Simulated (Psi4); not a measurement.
**CH6GeO (SMILES C[O][GeH3]): BHLYP/cc-pVDZ**

What is the vertical singlet–triplet gap of CH6GeO at BHLYP/cc-pVDZ? 

The calculation is run with Psi4 1.11.

3 further runs of the same task are left out: 3 set aside as unsound or not needed.

## (1) The system as given

The species is CH6GeO (9 atoms), meant as a singlet with charge 0. As SMILES, `C[O][GeH3]`. Geometry: relaxed at PBE0-D4/def2-TZVP.

Bond lengths: C1–O2 1.406 Å, O2–Ge3 1.779 Å, C1–H4 1.093 Å, C1–H5 1.099 Å, C1–H6 1.099 Å, Ge3–H7 1.542 Å, Ge3–H8 1.531 Å, Ge3–H9 1.542 Å. Some angles: C1–O2–Ge3 117.8°, O2–C1–H4 108.1°, O2–C1–H5 112.2°, O2–C1–H6 112.2°, O2–Ge3–H7 108.9°, O2–Ge3–H8 104.9°, O2–Ge3–H9 108.9°, H4–C1–H5 108.0°, H4–C1–H6 108.0°, H5–C1–H6 108.1°.

## (2) The energy at BHLYP/cc-pVDZ

Contents of input.in:

```
memory 1600 MB

molecule {
  0 1
  C     -0.461600     0.939500    -0.879600
  O     -0.657300    -0.383600    -0.447300
  Ge     0.409500    -1.004400     0.834300
  H     -1.194400     1.152600    -1.661500
  H      0.540900     1.094500    -1.301500
  H     -0.607700     1.666800    -0.069200
  H      1.870200    -0.939000     0.345100
  H     -0.054100    -2.444000     1.070300
  H      0.242900    -0.128600     2.092200
  symmetry c1
}

set {
  basis                cc-pVDZ
  puream               true
  e_convergence        1e-09
  d_convergence        1e-08
  scf_type             pk
  dft_radial_points    99
  dft_spherical_points 590
}

result, w = energy('bhhlyp', return_wfn=True)
```

On the command line:

```console
$ psi4 input.in input.out -n 1
```

input.out:

```text
[...]
  Running in c1 symmetry.
[...]
  Nuclear repulsion =  205.435326497741073
[...]
  Multiplicity = 1
[...]
  Nalpha       = 26
  Nbeta        = 26
[...]
    Number of basis functions: 85
[...]
   @RKS iter   1: -2193.14038272803782   -3.40010e+00   1.35494e-02 DIIS/ADIIS
[...]
   @RKS iter  11: -2193.81489826057077   -2.27374e-12   3.02316e-09 DIIS
[...]
    Orbital Energies [Eh]
    ---------------------
    Doubly Occupied:
       1A   -401.283183     2A    -50.736283     3A    -45.093499
       4A    -45.093174     5A    -45.093169     6A    -19.674508
       7A    -10.635698     8A     -6.626125     9A     -4.724080
      10A     -4.721938    11A     -4.721697    12A     -1.414599
      13A     -1.408765    14A     -1.408745    15A     -1.405320
      16A     -1.405307    17A     -1.124787    18A     -0.771946
      19A     -0.634886    20A     -0.516597    21A     -0.513293
      22A     -0.498857    23A     -0.408700    24A     -0.402789
      25A     -0.361644    26A     -0.333596
[...]
  @RKS Final Energy: -2193.81489826057077
   => Energetics <=
    Nuclear Repulsion Energy =            205.4353264977410731
    One-Electron Energy =               -3461.9160851428928254
    Two-Electron Energy =                1111.4337133347873987
    DFT Exchange-Correlation Energy =     -48.7678529502069580
    Empirical Dispersion Energy =           0.0000000000000000
    VV10 Nonlocal Energy =                  0.0000000000000000
    Total Energy =                      -2193.8148982605712263
[...]
 Multipole Moments:
 ------------------------------------------------------------------------------------
     Multipole            Electronic (a.u.)      Nuclear  (a.u.)        Total (a.u.)
 ------------------------------------------------------------------------------------
 L = 1.  Multiply by 2.5417464519 to convert [e a0] to [Debye]
 Dipole X            :          2.9399407           -2.5729426            0.3669981
 Dipole Y            :         -7.1566048            7.4078560            0.2512513
 Dipole Z            :          6.0609230           -5.8359365            0.2249866
 Magnitude           :                                                    0.4984313
[...]
```

Run time: 39 s. Hardware: 1 thread of Intel Xeon Platinum 8259CL at 2.50GHz (Skylake/Cascade Lake), shared host; peak memory 1.1 GiB.

## (3) The triplet at the same level

Contents of calc.inp:

```
memory 1600 mb

molecule m {
  0 3
  C
  O 1 1.405623
  Ge 2 1.779313 1 117.80494
  H 1 1.0926 2 108.07752 3 179.97575
  H 1 1.09865 4 108.03908 2 121.62982
  H 1 1.098662 4 108.03305 5 116.75839
  H 3 1.54183 2 108.94596 1 -59.79833
  H 3 1.530709 7 112.07007 2 115.66227
  H 3 1.541783 8 112.06868 7 -123.84426
  units angstrom
  symmetry c1
}

set {
  basis                cc-pVDZ
  reference            uks
  puream               true
  e_convergence        1e-09
  d_convergence        1e-08
  scf_type             pk
  dft_radial_points    99
  dft_spherical_points 590
  maxiter              100
}

e, wfn = energy('bhhlyp', return_wfn=True)
oeprop(wfn, 'DIPOLE', 'MULLIKEN_CHARGES', 'MAYER_INDICES')
```

On the command line:

```console
$ psi4 -i calc.inp -o calc.out -n 1
```

calc.out, shortened:

```text
[...]
  Running in c1 symmetry.
[...]
  Nuclear repulsion =  205.435286236628883
[...]
  Multiplicity = 3
[...]
  Nalpha       = 27
  Nbeta        = 25
[...]
    Number of basis functions: 85
[...]
   @UKS iter   1: -2192.79154794364240   -3.05127e+00   1.39951e-02 ADIIS/DIIS
[...]
   @UKS iter  15: -2193.57798245669983   -6.36646e-12   6.40263e-09 DIIS
[...]
   @S^2 Observed:                2.007682419E+00
[...]
  @UKS Final Energy: -2193.57798245669983
   => Energetics <=
    Nuclear Repulsion Energy =            205.4352862366288832
    One-Electron Energy =               -3461.2439234866151310
    Two-Electron Energy =                1110.9489485464405334
    DFT Exchange-Correlation Energy =     -48.7182937531542848
    Empirical Dispersion Energy =           0.0000000000000000
    VV10 Nonlocal Energy =                  0.0000000000000000
    Total Energy =                      -2193.5779824566998286
[...]
 Multipole Moments:
 ------------------------------------------------------------------------------------
     Multipole            Electronic (a.u.)      Nuclear  (a.u.)        Total (a.u.)
 ------------------------------------------------------------------------------------
 L = 1.  Multiply by 2.5417464519 to convert [e a0] to [Debye]
 Dipole X            :          0.0000261            0.0001592            0.0001853
 Dipole Y            :         -4.1431052            4.9833360            0.8402309
 Dipole Z            :          6.9905724           -8.4095727           -1.4190003
 Magnitude           :                                                    1.6491057
[...]
  Mulliken Charges: (a.u.)
   Center  Symbol    Alpha    Beta     Spin     Total
       1     C     2.97506  2.95222  0.02284  0.07272
       2     O     4.47215  3.59921  0.87293 -0.07136
       3    GE    16.52189 15.61227  0.90963 -0.13416
       4     H     0.47016  0.47053 -0.00037  0.05932
       5     H     0.49218  0.41882  0.07336  0.08900
       6     H     0.49222  0.41874  0.07348  0.08904
       7     H     0.53836  0.49321  0.04515 -0.03157
       8     H     0.49960  0.54189 -0.04230 -0.04149
       9     H     0.53839  0.49312  0.04528 -0.03151
   Total alpha = 27.00000, Total beta = 25.00000, Total charge = -0.00000
[...]
```

Wall time 61 s (1 thread of Intel Xeon Platinum 8259CL at 2.50GHz (Skylake/Cascade Lake), shared host); peak memory 1.1 GiB.

## (4) Outcome

At BHLYP/cc-pVDZ:

| quantity | value |
| --- | --- |
| singlet: total energy | -2193.81490 Eh |
| singlet: dipole moment | 1.27 D |
| singlet: HOMO energy | -9.08 eV |
| singlet: LUMO energy | 1.49 eV |
| singlet: HOMO–LUMO gap | 10.57 eV |
| triplet: total energy | -2193.57798 Eh |
| triplet: dipole moment | 4.19 D |
| triplet: HOMO energy (highest over α and β) | -2.23 eV |
| triplet: ⟨S²⟩ | 2.008 |
| vertical energy of the triplet above the singlet | 6.447 eV |

At this shape the triplet lies 6.45 eV (149 kcal/mol) above the singlet. Mulliken charges (triplet) run from -0.13 on Ge3 to +0.09 on H6; they depend strongly on the basis.
